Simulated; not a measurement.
# NaGa4 (database structure): how the settings move a relaxation

Question: which choices in the input matter for NaGa4 (database structure)?

Method: reference: DFT PBE, plane waves, PAW, scalar-relativistic, no spin polarisation.

## Step 1: Starting point

The structure is tetragonal, space group I4/mmm (No. 139). Conventional cell: a = 4.246 Å, b = 4.246 Å, c = 11.314 Å, α = 90.00°, β = 90.00°, γ = 90.00°. Around Ga (site symmetry -4m2) lie 8 Ga at 2.64 to 3.00 Å. Around Na (site symmetry 4/mmm) lie 16 Ga at 3.26 to 3.54 Å. Ga (site symmetry 4mm) is surrounded by 5 Ga at 2.52 to 2.64 Å.

Coordinates:

```cif
data_structure
_symmetry_space_group_name_H-M 'P 1'
_symmetry_Int_Tables_number 1
_cell_length_a 4.2457
_cell_length_b 4.2457
_cell_length_c 6.4041
_cell_angle_alpha 70.641
_cell_angle_beta 70.641
_cell_angle_gamma 90.000
_cell_volume 101.97
loop_
_atom_site_label
_atom_site_type_symbol
_atom_site_fract_x
_atom_site_fract_y
_atom_site_fract_z
_atom_site_occupancy
Ga1 Ga 0.75000 0.25000 0.50000 1
Ga2 Ga 0.25000 0.75000 0.50000 1
Na1 Na 0.00000 0.00000 0.00000 1
Ga3 Ga 0.38880 0.38880 0.22240 1
Ga4 Ga 0.61120 0.61120 0.77760 1
```

## Step 2: Baseline

File input.yaml:

```yaml
crystal:
  lattice:
    - [0.0, 4.245658, 0.0]
    - [4.245658, 0.0, 0.0]
    - [2.122829, 2.122829, -5.656863]
  atoms:
    - { symbol: Ga, position: [0.75, 0.25, 0.5] }
    - { symbol: Ga, position: [0.25, 0.75, 0.5] }
    - { symbol: Na, position: [0.0, 0.0, 0.0] }
    - { symbol: Ga, position: [0.3888, 0.3888, 0.2224] }
    - { symbol: Ga, position: [0.6112, 0.6112, 0.7776] }
  symmetry: { tolerance: 0.0003 }
kpoints:
  mp_grid: { grid: [5, 5, 5], shift: [0, 0, 0] }
magnetization:
  spin_polarized: false
scf:
  occupations: { method: fermi_dirac }
hamiltonian:
  pseudopotentials: { kind: paw }
  xc: pbe
basis:
  ecutwfc: 420
output:
  forces: true
  stress: true
  eigenvalues: true
relax:
  max_steps: 40
  cell: {}
```

Started as:

```
> dft run input.yaml --threads 1 --pin off --max-ram 2560MiB --backend cpu --events-out ev --progress --plain --runs-dir out
```

## Step 3: Again, with mp_grid.shift [0.5, 0.5, 0.5], accuracy low

Edit input.yaml of step 2 so:

```diff
@@ -13,3 +13,3 @@
 kpoints:
-  mp_grid: { grid: [5, 5, 5], shift: [0, 0, 0] }
+  mp_grid: { grid: [5, 5, 5], shift: [0.5, 0.5, 0.5] }
 magnetization:
@@ -27,2 +27,6 @@
   eigenvalues: true
+  write_density: true
+  write_potential: true
+  elf: true
+  volumetric_format: npy
 relax:
@@ -30 +34,2 @@
   cell: {}
+accuracy: low
```

## Step 4: Changing settings: n_extra_bands 2

Edit input.yaml of step 2 so:

```diff
@@ -18,2 +18,3 @@
   occupations: { method: fermi_dirac }
+  n_extra_bands: 2
 hamiltonian:
@@ -27,2 +28,6 @@
   eigenvalues: true
+  write_density: true
+  write_potential: true
+  elf: true
+  volumetric_format: npy
 relax:
```

## Step 5: Variant: mp_grid.grid [4, 4, 4], mixing.algorithm anderson, mixing.beta 0.7

Edit input.yaml of step 2 so:

```diff
@@ -13,3 +13,3 @@
 kpoints:
-  mp_grid: { grid: [5, 5, 5], shift: [0, 0, 0] }
+  mp_grid: { grid: [4, 4, 4], shift: [0, 0, 0] }
 magnetization:
@@ -18,2 +18,3 @@
   occupations: { method: fermi_dirac }
+  mixing: { algorithm: anderson, beta: 0.7 }
 hamiltonian:
```

**Question.** What will these runs give? Wanted: for each run, ending; energy change; pressure; gap; force.

**Answer**, as computed:

| run | ending | energy change | pressure (GPa) | gap (eV) | force (eV/Å) | cycles | time |
| --- | --- | --- | --- | --- | --- | --- | --- |
| reference | converged | 0 | 0.0 | 0.00 | 0.01 | 30 | 34 s |
| 1: mp_grid.shift [0.5, 0.5, 0.5], accuracy low | converged | +2.0 meV/atom | 0.0 | 0.00 | 0.00 | 29 | 52 s |
| 2: n_extra_bands 2 | converged | 0.0 meV/atom | 0.0 | 0.00 | 0.01 | 30 | 32 s |
| 3: mp_grid.grid [4, 4, 4], mixing.algorithm anderson, mixing.beta 0.7 | converged | +5.2 meV/atom | 0.0 | 0.00 | 0.01 | 31 | 26 s |

Times don't compare one to one where runs were asked for different outputs or read a saved state (see the inputs); cycles may leave out searches for a lower state.

**Reading.** Of the converged runs whose energies compare with the reference's, «mp_grid.grid [4, 4, 4], mixing.algorithm anderson, mixing.beta 0.7» moves the energy most (+5.2 meV/atom) and «n_extra_bands 2» least (0.0 meV/atom).

The reference has limits of its own: it is run without spin, though an odd electron count or open d shells could carry moments; its mesh is coarse for a cell with so small a gap or none.

Run times: 4 timed runs behind this (inputs of 5 atoms) took 26 to 52 s of wall time each, on one thread of AMD EPYC 7R43 (Zen 3). The hosts were shared, so the times are rough. The program was a development build.
